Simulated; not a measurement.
# ZrTiO4: properties of a relaxed candidate, part 3 of 4

The task, for ZrTiO4: see how the gap depends on the level of theory.

unnamed code; DFT PBE, scalar-relativistic, plane waves, PAW. Earlier steps stand in the parts before.

### Step 5. Level of theory: HSE06

input.yaml reads:

```yaml
crystal:
  lattice:
    - [-1.9584361, 1.9584361, 5.1259942]
    - [1.9584361, -1.9584361, 5.1259942]
    - [1.9584361, 1.9584361, -5.1259942]
  atoms:
    - { symbol: Zr, position: [0.75, 0.25, 0.5] }
    - { symbol: Ti, position: [0.0, 0.0, 0.0] }
    - { symbol: O, position: [0.19354, 0.19354, 0.0] }
    - { symbol: O, position: [0.963287, 0.463287, 0.5] }
    - { symbol: O, position: [0.536713, 0.036713, 0.5] }
    - { symbol: O, position: [0.80646, 0.80646, 0.0] }
basis:
  ecutwfc: 420
kpoints:
  mp_grid: { grid: [6, 6, 6] }
  band_path:
    path:
      - [[0.0, 0.0, 0.0], [0.0, 0.0, 0.5], [0.25, 0.25, 0.25], [0.0, 0.5, 0.0], [0.0, 0.0, 0.0], [0.5, 0.5, -0.5], [0.28649241, 0.71350759, -0.28649241]]
      - [[-0.28649241, 0.28649241, 0.28649241], [0.0, 0.0, 0.0]]
      - [[0.0, 0.0, 0.5], [-0.07298483, 0.07298483, 0.5]]
      - [[0.5, 0.5, -0.07298483], [0.5, 0.5, -0.5]]
    npoints: 4
hamiltonian:
  xc: hse06
scf:
  occupations: { method: gaussian, width: 0.02 }
output:
  forces: true
  stress: true
  eigenvalues: true
  populations: true
  dos: { projected: true, de: 0.02 }
  bader: false
  write_density: true
  write_potential: true
  elf: true
  volumetric_format: npy
```

Started as:

```sh
dft run input.yaml --threads 4 --pin off --max-ram 8192MiB --backend cpu --events-out ev --progress --plain --runs-dir out
```

The program printed:

```text
Warning: output.stress: scf.convergence.dr2_threshold = 1e-7 eV (the SCF's general default) is looser than the 6e-10 eV advised for a printed stress (1e-10 eV for each atom of the cell: 6). What an SCF threshold leaves in a stress goes as its square root, and in the free energy as the threshold itself, and one threshold admits the most on a small cell: of the crystals measured, under no hybrid functional and no lock of the moments, on runs that ended without the residual-converged pass, on stresses that held no estimate of that error, the worst erred by over 100 MPa in a component at 1e-7 eV an atom and by under 5 at 1e-10. Set scf.convergence.dr2_threshold to 6e-10 eV or tighter. The threshold is an SCF's pass mark: one that does not reach it within its budget of iterations ends unconverged, or closes short of it on a stop that the run arms, and scf.convergence.dr2_threshold's page says what that costs each kind of run
Warning: output.stress: scf.exx.energy_threshold = 1e-6 eV is looser than the 6e-8 eV advised for a stress under a hybrid functional (1e-8 eV for each atom of the cell: 6). Every SCF of the exchange loop can meet its threshold on dr2 while the loop round them stops early: no threshold on dr2 bounds what that leaves in the stress. Set scf.exx.energy_threshold to 6e-8 eV or tighter. The threshold is the loop's pass mark: a loop that does not reach it within its budget of cycles ends unconverged, and scf.exx.energy_threshold's page has the law
Warning: RAYON_NUM_THREADS=4 ignored (pool sized by the plan → 4); use --threads N
Engine: dft, aarch64-unknown-linux-gnu
Pseudopotentials: kind: paw
Pseudopotential: Zr, paw, valence charge 12, recommended cutoff 420 eV (normal), Zr.paw
Pseudopotential: Ti, paw, valence charge 12, recommended cutoff 420 eV (normal), Ti.paw
Pseudopotential: O, paw, valence charge 6, recommended cutoff 420 eV (normal), O.paw
Functional definition: HSE06
  parameter a = 0.25
  parameter omega = 0.11/bohr
  exchange = pbe_x - a*pbe_x_sr(omega) + a*exact_x_sr(omega)
  correlation = pbe_c
Crystal: 6 atoms, lattice volume = 78.642 Å³
Basis set: ecut = 420 eV, 1573 PW (Γ), exchange–correlation on 80×80×80 points (8 copies of the dense FFT grid, shifted against one another)
Bands: 30, of which v1, the nominal top of the filled ones, is band 24 counted from 1 (23 counted from 0)
Symmetry: 8 space group operations
Space group: I-4m2 (ITA 119), of the structure as read, at distance tolerance 4.3e-5 Å
k-points: 30 of 216 (time reversal used)
Non-local potential: Zr, projectors of the file, l = 0: 3, l = 1: 2, l = 2: 2, l = 3: 2
Non-local potential: Ti, projectors of the file, l = 0: 3, l = 1: 2, l = 2: 3, l = 3: 1
Non-local potential: O, projectors of the file, l = 0: 2, l = 1: 2, l = 2: 1
PAW form: soft (Blöchl's): semilocal exchange-correlation on the pseudo side does not see the compensation charge
PAW frozen core: Zr, regenerated for the run's functional, and the local potential with it (the file was generated under x = pbe(κ = 0.804, μ = 0.2195149727645171), c = pbe(β = 0.06672455060314922))
PAW frozen core: Ti, regenerated for the run's functional, and the local potential with it (the file was generated under x = pbe(κ = 0.804, μ = 0.2195149727645171), c = pbe(β = 0.06672455060314922))
PAW frozen core: O, regenerated for the run's functional, and the local potential with it (the file was generated under x = pbe(κ = 0.804, μ = 0.2195149727645171), c = pbe(β = 0.06672455060314922))
PAW one-centre angular grid: Zr, 590 points (default); XC on 64 Gauss nodes
PAW one-centre angular grid: Ti, 590 points (default); XC on 64 Gauss nodes
PAW one-centre angular grid: O, 110 points (default); XC on 96 Gauss nodes
Initial density: superposition of atomic densities (neutral atoms: chi_scale 0, normalization atom), corrected by the library's trained network
Initial wavefunctions: pseudopotential atomic-orbital guess
Functional: x = pbe(κ = 0.804, μ = 0.2195149727645171), c = pbe(β = 0.06672455060314922), warm-up for x = pbe(κ = 0.804, μ = 0.2195149727645171) + 0.25 (exact − pbe) at short range (hse, ω = 0.20786987370883472 Å⁻¹), c = pbe(β = 0.06672455060314922); HSE06 as pw.x's `hse` composes it (authors' and Libxc's form: `xc: wpbeh`)
SCF iter   1: F=—  HF=-8962.592708 eV  |F-HF|=—  |Δ(HF+E_count)|=         —  Δρ=2.99e-3  dr2=3.25e-3  ethr=1.77e-3  ⟨swp⟩=5.2  Hψ=3913  notcnv=0
preconditioner: auto → none  [insulator: Δε(μ)=2.209 eV  Ē_g=13.229 eV  σ=0.020 eV  W_gap=1.00  n_scr=24 (ndim 8)  ℏωp=25.8 eV  f_vac=0.119  D(μ)=0.00/eV (n_scr^D=0)]
SCF iter   2: F=—  HF=-8962.594949 eV  |F-HF|=—  |Δ(HF+E_count)|=   2.24e-3  Δρ=1.50e-3  dr2=1.10e-3  ethr=6.77e-6  ⟨swp⟩=5.7  Hψ=2961  notcnv=0  defer=26
SCF iter   3: F=—  HF=-8962.595419 eV  |F-HF|=—  |Δ(HF+E_count)|=   4.70e-4  Δρ=1.01e-3  dr2=7.47e-4  ethr=2.29e-6  ⟨swp⟩=4.7  Hψ=2538  notcnv=0  defer=26
SCF iter   4: F=-8962.595405 eV  HF=-8962.595522 eV  |F-HF|=1.17e-4  |Δ(HF+E_count)|=   1.02e-4  Δρ=5.71e-4  dr2=2.01e-4  ethr=1.56e-6  ⟨swp⟩=4.6  Hψ=2164  notcnv=0  defer=16
SCF 1 stopped early in 4 iterations: F = -8962.595405 eV  dr2 = 2.01e-4
Initial density: handed on by an earlier stage of this run
Initial wavefunctions: those handed on with the density
Functional: x = pbe(κ = 0.804, μ = 0.2195149727645171) + 0.25 (exact − pbe) at short range (hse, ω = 0.20786987370883472 Å⁻¹), c = pbe(β = 0.06672455060314922); HSE06 as pw.x's `hse` composes it (authors' and Libxc's form: `xc: wpbeh`)
Exchange kernel: α = 0.2500, screened, ω = 0.2079 Å⁻¹, Wigner–Seitz truncation, v(0) = 1046.7906 eV·Å³, q-mesh 6×6×6, nearest image of the exchange supercell L = 23.50 Å, pair-density grid 25×25×25, without the augmentation charges, whose exchange is taken in its separable form by FFT convolution over the k-point mesh (sized by the pseudopotential files, 27×36×24 at the most), smooth part of the exact exchange by density-matrix convolution
Frozen-core exchange: fock
SCF iter   1: F=—  HF=-8964.074730 eV  |F-HF|=—  |Δ(HF+E_count)|=         —  Δρ=2.61e-2  dr2=8.05e-1  ethr=4.19e-6  ⟨swp⟩=7.4  Hψ=4380  notcnv=0
preconditioner: auto → none  [insulator: Δε(μ)=4.549 eV  Ē_g=16.122 eV  σ=0.020 eV  W_gap=1.00  n_scr=24 (ndim 8)  ℏωp=25.8 eV  f_vac=0.119  D(μ)=0.00/eV (n_scr^D=0)]
SCF iter   2: F=—  HF=-8963.997667 eV  |F-HF|=—  |Δ(HF+E_count)|=   7.71e-2  Δρ=2.79e-2  dr2=6.77e-1  ethr=4.19e-6  ⟨swp⟩=6.1  Hψ=4182  notcnv=0  defer=18
SCF iter   3: F=—  HF=-8963.863664 eV  |F-HF|=—  |Δ(HF+E_count)|=   1.34e-1  Δρ=4.45e-3  dr2=1.86e-2  ethr=4.19e-6  ⟨swp⟩=5.6  Hψ=3925  notcnv=0  defer=17
SCF iter   4: F=—  HF=-8963.899123 eV  |F-HF|=—  |Δ(HF+E_count)|=   3.55e-2  Δρ=2.99e-3  dr2=9.12e-3  ethr=4.19e-6  ⟨swp⟩=4.2  Hψ=3109  notcnv=0
SCF iter   5: F=—  HF=-8963.896651 eV  |F-HF|=—  |Δ(HF+E_count)|=   2.47e-3  Δρ=8.17e-4  dr2=2.97e-4  ethr=4.19e-6  ⟨swp⟩=4.0  Hψ=2860  notcnv=0
SCF iter   6: F=—  HF=-8963.897236 eV  |F-HF|=—  |Δ(HF+E_count)|=   5.85e-4  Δρ=6.08e-4  dr2=2.04e-4  ethr=5.28e-7  ⟨swp⟩=4.0  Hψ=2567  notcnv=0
iter 7 solved again at ethr=1.31e-8 eV; its pass at ethr=4.20e-7 eV (dr2=6.31e-6 eV) is discarded
SCF iter   7: F=-8963.897174 eV  HF=-8963.897181 eV  |F-HF|=7.05e-6  |Δ(HF+E_count)|=   5.45e-5  Δρ=1.14e-4  dr2=7.67e-6  ethr=1.31e-8  ⟨swp⟩=3.9  Hψ=3931  notcnv=0
eigensolver tolerance schedule: the retry pair's looser diagonalisation over-reported the residual by 0.13 of it (diagonalisation noise at 0.14 of the residual, at the tolerance the schedule requests for it); recorded, not acted on — ethr = c·dr2/N_el stays at c = 1.0e-1
SCF 2 stopped early in 7 iterations: F = -8963.897174 eV  dr2 = 7.67e-6
  Residual-converged pass: ⟨swp⟩=4.0  Hψ=2482  notcnv=0  max |occ|·‖R‖ = 6.6e-6 eV (tolerance 6.7e-6 eV)  dr2=7.48e-6  dr2_onsite=5.70e-7  max |Δocc| = 0.0e0
hybrid outer 1: dexx = +4.307e-2 eV, tail = 9.90e-5 eV
Exchange kernel: α = 0.2500, screened, ω = 0.2079 Å⁻¹, Wigner–Seitz truncation, v(0) = 1046.7906 eV·Å³, q-mesh 6×6×6, nearest image of the exchange supercell L = 23.50 Å, pair-density grid 25×25×25, without the augmentation charges, whose exchange is taken in its separable form by FFT convolution over the k-point mesh (sized by the pseudopotential files, 27×36×24 at the most), smooth part of the exact exchange by density-matrix convolution
Frozen-core exchange: fock
SCF iter   1: F=—  HF=-8963.896367 eV  |F-HF|=—  |Δ(HF+E_count)|=         —  Δρ=1.63e-4  dr2=1.91e-5  ethr=1.03e-6  ⟨swp⟩=5.1  Hψ=2180  notcnv=0
preconditioner: auto → none  [insulator: Δε(μ)=3.685 eV  Ē_g=15.556 eV  σ=0.020 eV  W_gap=1.00  n_scr=24 (ndim 8)  ℏωp=25.8 eV  f_vac=0.124  D(μ)=0.00/eV (n_scr^D=0)]
SCF iter   2: F=—  HF=-8963.896363 eV  |F-HF|=—  |Δ(HF+E_count)|=   4.71e-6  Δρ=5.36e-5  dr2=1.34e-6  ethr=3.78e-8  ⟨swp⟩=3.6  Hψ=2073  notcnv=0
SCF iter   3: F=—  HF=-8963.896364 eV  |F-HF|=—  |Δ(HF+E_count)|=   1.67e-6  Δρ=2.28e-5  dr2=2.03e-7  ethr=2.32e-9  ⟨swp⟩=4.2  Hψ=2489  notcnv=0
SCF iter   4: F=—  HF=-8963.896364 eV  |F-HF|=—  |Δ(HF+E_count)|=   3.53e-8  Δρ=7.65e-6  dr2=2.60e-8  ethr=3.67e-10  ⟨swp⟩=3.1  Hψ=1926  notcnv=0
SCF iter   5: F=—  HF=-8963.896364 eV  |F-HF|=—  |Δ(HF+E_count)|=   8.07e-8  Δρ=7.17e-6  dr2=3.98e-8  ethr=3.34e-11  ⟨swp⟩=5.1  Hψ=2908  notcnv=0  defer=3
SCF iter   6: F=-8963.896364 eV  HF=-8963.896364 eV  |F-HF|=1.04e-9  |Δ(HF+E_count)|=   9.83e-9  Δρ=1.28e-6  dr2=1.18e-9  ethr=3.34e-11  ⟨swp⟩=4.0  Hψ=2294  notcnv=0
SCF 3 converged in 6 iterations: F = -8963.896364 eV  dr2 = 1.18e-9
  Residual-converged pass: ⟨swp⟩=3.1  Hψ=2116  notcnv=0  max |occ|·‖R‖ = 7.5e-7 eV (tolerance 7.7e-7 eV)  dr2=1.20e-9  dr2_onsite=1.11e-10  max |Δocc| = 0.0e0
hybrid outer 2: dexx = +2.022e-6 eV, tail = 3.09e-8 eV, Δε = 3.13e-3 eV (about 6.18e-5 eV left of the loop's levels), ΔF = 1.39e-2 eV/Å (tail 1.26e-3)
Exchange kernel: α = 0.2500, screened, ω = 0.2079 Å⁻¹, Wigner–Seitz truncation, v(0) = 1046.7906 eV·Å³, q-mesh 6×6×6, nearest image of the exchange supercell L = 23.50 Å, pair-density grid 25×25×25, without the augmentation charges, whose exchange is taken in its separable form by FFT convolution over the k-point mesh (sized by the pseudopotential files, 27×36×24 at the most), smooth part of the exact exchange by density-matrix convolution
Frozen-core exchange: fock
SCF iter   1: F=—  HF=-8963.896364 eV  |F-HF|=—  |Δ(HF+E_count)|=         —  Δρ=2.43e-6  dr2=3.52e-9  ethr=3.22e-10  ⟨swp⟩=7.8  Hψ=2642  notcnv=0
preconditioner: auto → none  [insulator: Δε(μ)=3.684 eV  Ē_g=15.554 eV  σ=0.020 eV  W_gap=1.00  n_scr=24 (ndim 8)  ℏωp=25.8 eV  f_vac=0.124  D(μ)=0.00/eV (n_scr^D=0)]
SCF iter   2: F=-8963.896364 eV  HF=-8963.896364 eV  |F-HF|=2.76e-10  |Δ(HF+E_count)|=   1.05e-9  Δρ=9.10e-7  dr2=5.22e-10  ethr=6.84e-12  ⟨swp⟩=3.4  Hψ=1984  notcnv=0
SCF 4 converged in 2 iterations: F = -8963.896364 eV  dr2 = 5.22e-10
  Residual-converged pass: ⟨swp⟩=3.0  Hψ=1867  notcnv=0  max |occ|·‖R‖ = 1.1e-6 eV (tolerance 1.2e-6 eV)  dr2=5.52e-10  dr2_onsite=7.58e-11  max |Δocc| = 0.0e0
hybrid outer 3: dexx = +1.662e-9 eV, tail = 1.20e-9 eV, Δε = 9.80e-5 eV (about 1.99e-5 eV left of the loop's levels), ΔF = 1.76e-4 eV/Å (tail 1.78e-4)
NSCF: frozen V_eff on 40 k-points
hybrid SCF converged: 3 outer / 15 inner (+4 warm-up), last move |dexx| = 1.66e-9 eV, tail = 1.20e-9 eV
Stability not checked: this state was not tested for a lower state beside it, because the functional holds exact exchange (a hybrid, or Hartree-Fock), whose exchange loop this test does not read (fock_operator; see scf.lower_state_search)
Free energy (F): -8963.896364 eV
Frozen-core exchange: fock
Harris-Foulkes:  -8963.896364 eV  (|F-HF|=2.76e-10)
Internal energy: -8963.896364 eV  (E = F + TS)
E sigma→0 (E₀):  -8963.896364 eV
Fermi energy:    8.022979 eV
--- Per-component energies (eV) ---
  E_band       = -508.743395
  E_kinetic    = 1309.940783
  E_local      = -3481.146159  (includes V_loc(G=0)·N_el)
  E_nonlocal   = 260.120259
  E_hartree    = 1289.168363
  E_xc         = -447.246067
  E_vxc        = -551.701675  (∫ρ·V_xc dr)
  E_exx        = -148.934900  (= α·E_x^exact, valence–valence)
  E_paw        = -4590.585560  (= ΣΔE_a)
  E_vpaw       = -326.433162  (= ΣTr[D̂ρ^β])
  E_aug_tail   = 0.009964  (compensation charges beyond the density's cutoff)
  E_ewald      = -3154.550373
  E_core_change = -0.672677  (= ΣΔE_core)
  E_smearing   = -0.000000  (= −TS)
  E_closure    = -0.000000  (closes the sum)
  Σ components = -8963.896364   (vs F -8963.896364, Δ=0.00e0)
--- Forces (eV/Å), atoms counted from 1 ---
  atom   1  Zr    -0.00000000     0.00000000     0.00000000
  atom   2  Ti    -0.00000000     0.00000000    -0.00000000
  atom   3  O     -0.00000000     0.00000000    -0.24893414
  atom   4  O      0.00000000     0.00000000    -0.14755399
  atom   5  O      0.00000000     0.00000000     0.14755399
  atom   6  O     -0.00000000     0.00000000     0.24893414
  max |Σ_I F_I| component: 2.78e-17 eV/Å
--- Stress (GPa, compression-positive) ---
       -5.507511       0.000000       0.000000
        0.000000      -5.507511       0.000000
        0.000000       0.000000      -6.475409
  P = ⅓ Tr σ = -5.8301 GPa (-58.301 kbar)
--- Band table (eV; the first three rows and the last of 30) ---
  k-point 0: bands = ["-54.7653", "-44.1337", "-29.4342", "-29.2749", "-29.2749", "-21.0018", "-20.9199", "-20.9199", "-12.9428", "-12.1772", "-11.9395", "-11.2244", "1.6003", "2.2093", "2.2093", "2.5754", "3.9658", "3.9658", "4.1230", "5.0685", "5.0685", "5.0878", "5.7058", "5.7058", "9.8648", "11.3616", "11.3616", "11.8514", "12.1356", "12.8016"]
  k-point 1: bands = ["-54.7648", "-44.1296", "-29.4325", "-29.2884", "-29.2879", "-21.0683", "-21.0394", "-20.9470", "-12.6210", "-11.9222", "-11.7611", "-11.1550", "1.4449", "1.7698", "2.0249", "2.8010", "3.3693", "4.1083", "4.2949", "4.4889", "4.5231", "4.8391", "5.2828", "5.8726", "10.5453", "10.8758", "11.0544", "12.5098", "13.1621", "13.1632"]
  k-point 2: bands = ["-54.7637", "-44.1215", "-29.4287", "-29.3154", "-29.3139", "-21.2588", "-21.2491", "-20.9420", "-11.9369", "-11.4315", "-11.4047", "-11.0110", "1.2660", "1.4243", "1.8533", "2.7847", "2.9166", "3.1735", "3.1956", "3.2494", "4.2099", "4.6791", "5.4514", "6.0357", "10.8569", "11.0153", "11.6610", "12.6748", "12.7094", "13.8098"]
  k-point 29: bands = ["-54.7653", "-44.1340", "-29.4284", "-29.2751", "-29.2751", "-21.0327", "-20.9191", "-20.9191", "-12.5057", "-12.4826", "-11.7149", "-11.5774", "1.8312", "2.2178", "2.2740", "2.2740", "3.8719", "3.8719", "4.3696", "4.8571", "4.8571", "4.9484", "5.9574", "5.9574", "9.9533", "11.3405", "11.3405", "11.7165", "12.0732", "12.6243"]
--- Löwdin populations: 6 sites ---
  site symbol       q [e]
     0     Zr     10.3796
     1     Ti     10.4269
     2      O      6.7245
     3      O      6.7634
     4      O      6.7634
     5      O      6.7245
  spilling = 0.004536 (of n_electrons = 48.000000)
```

It took 7.6 min on 4 threads of Arm Neoverse V2, shared host; peak memory 3.8 GiB.

Site by site:

```
atom  Löwdin electrons
 Zr1             10.38
 Ti2             10.43
  O3              6.72
  O4              6.76
  O5              6.76
  O6              6.72
```

The Löwdin counts miss 0.22 of the 48 electrons, which the atomic orbitals do not span, so they are no charges.

bands.tsv at the labelled points (eV, zero at the valence-band top; the bands nearest the gap):

| point | band 21 | band 22 | band 23 | band 24 | band 25 | band 26 | band 27 | band 28 |
| --- | --- | --- | --- | --- | --- | --- | --- | --- |
| Γ | -1.11 | -1.09 | -0.48 | -0.48 | 3.68 | 5.18 | 5.18 | 5.67 |
| X | -2.21 | -2.19 | -0.64 | 0.00 | 4.85 | 5.16 | 5.63 | 6.41 |
| P | -2.05 | -1.42 | -1.03 | -0.06 | 4.98 | 5.05 | 5.78 | 6.00 |
| N | -1.80 | -1.10 | -0.96 | -0.85 | 4.83 | 5.05 | 5.22 | 5.99 |
| Γ | -1.11 | -1.09 | -0.48 | -0.48 | 3.68 | 5.18 | 5.18 | 5.67 |
| M | -1.32 | -1.23 | -0.22 | -0.22 | 3.77 | 5.16 | 5.16 | 5.54 |
| S | -1.46 | -1.22 | -0.91 | -0.88 | 4.80 | 5.01 | 5.18 | 6.04 |
| S0 | -1.46 | -1.22 | -0.91 | -0.88 | 4.80 | 5.01 | 5.18 | 6.04 |
| Γ | -1.11 | -1.09 | -0.48 | -0.48 | 3.68 | 5.18 | 5.18 | 5.67 |
| X | -2.21 | -2.19 | -0.64 | 0.00 | 4.85 | 5.16 | 5.63 | 6.41 |
| R | -2.11 | -1.91 | -0.65 | -0.04 | 4.81 | 5.10 | 5.60 | 6.41 |
| G | -2.11 | -1.91 | -0.65 | -0.04 | 4.81 | 5.10 | 5.60 | 6.41 |
| M | -1.32 | -1.23 | -0.22 | -0.22 | 3.77 | 5.16 | 5.16 | 5.54 |

Highest filled and lowest empty level along the path:

```
distance (1/Å)  highest filled (eV)  lowest empty (eV)
          0.00                -0.48               3.68
          1.13                 0.00               4.85
          1.44                -0.06               4.98
          2.24                -0.85               4.83
          3.10                -0.48               3.68
          3.71                -0.22               3.77
          4.40                -0.88               4.80
          5.09                -0.52               4.01
          5.40                -0.01               4.84
          5.73                -0.20               4.64
```

Counts of states by energy window (eV from the valence-band top), total and by projection:

| from | to | total | Zr 4d | Ti 3d | O 2p |
| --- | --- | --- | --- | --- | --- |
| -5 | -4 | 5.17 | 0.68 | 0.52 | 3.69 |
| -4 | -3 | 5.12 | 0.45 | 0.64 | 3.84 |
| -3 | -2 | 4.38 | 0.28 | 0.35 | 3.62 |
| -2 | -1 | 5.30 | 0.15 | 0.23 | 4.72 |
| -1 | 0 | 3.93 | 0.08 | 0.06 | 3.71 |
| 0 | 1 | 0.00 | 0.00 | 0.00 | 0.00 |
| 1 | 2 | 0.00 | 0.00 | 0.00 | 0.00 |
| 2 | 3 | 0.00 | 0.00 | 0.00 | 0.00 |
| 3 | 4 | 0.06 | 0.00 | 0.06 | 0.00 |
| 4 | 5 | 3.67 | 0.14 | 3.09 | 0.33 |
| 5 | 6 | 2.39 | 0.27 | 1.73 | 0.32 |

The solved bands begin to run out at 6.4 eV, so nothing above is shown.

A further 24 or so states lie below the table's range.

The maps below are laid out on this run's own conventional cell (a, b, c = 3.917, 3.917, 10.252 Å).

Density in a lattice plane of the grid's cell (edges 3.92 and 10.25 Å, at 0.000 of the third edge), which holds Zr and Ti and O.

Ten even steps from '0' (0.01 e/Å³) to '9' (9.88 e/Å³):
```
5200474002
0000111000
3200000002
7410232014
2101424101
0000232000
0000000000
0000111000
0000474000
0000242000
0000000000
0000000000
0000000000
0000000000
2100000001
7400000004
3200000002
0000000000
5200000002
9710242017
```
Columns run along the first of these edges and rows up along the second, over one cell in 10 and 20 even steps from the bottom left corner. Atoms in the plane (fractional): Zr at (0.50, 0.75), Ti at (0.00, 0.00), O at (0.00, 0.19), O at (0.50, 0.96), O at (0.50, 0.54), O at (0.00, 0.81).

ELF in the same plane.

Ten even steps from '0' (0.00) to '9' (0.84):
```
7618848816
3214898412
8960131069
3873988378
9937707739
6406989604
0000232000
0037999730
0059848950
0038989830
0004787400
0000111000
0000000000
6630000036
9982000289
3895000598
8983000389
3310010013
7712787217
0646989646
```
Columns run along the first of these edges and rows up along the second, over one cell in 10 and 20 even steps from the bottom left corner. Atoms in the plane (fractional): Zr at (0.50, 0.75), Ti at (0.00, 0.00), O at (0.00, 0.19), O at (0.50, 0.96), O at (0.50, 0.54), O at (0.00, 0.81).

Both are smooth fields of the valence electrons: close to the nuclei they are not physical.

Outside the cores ELF peaks at 0.84 in the shell around O, 0.6 Å from O.

[end of part 3 of 4]
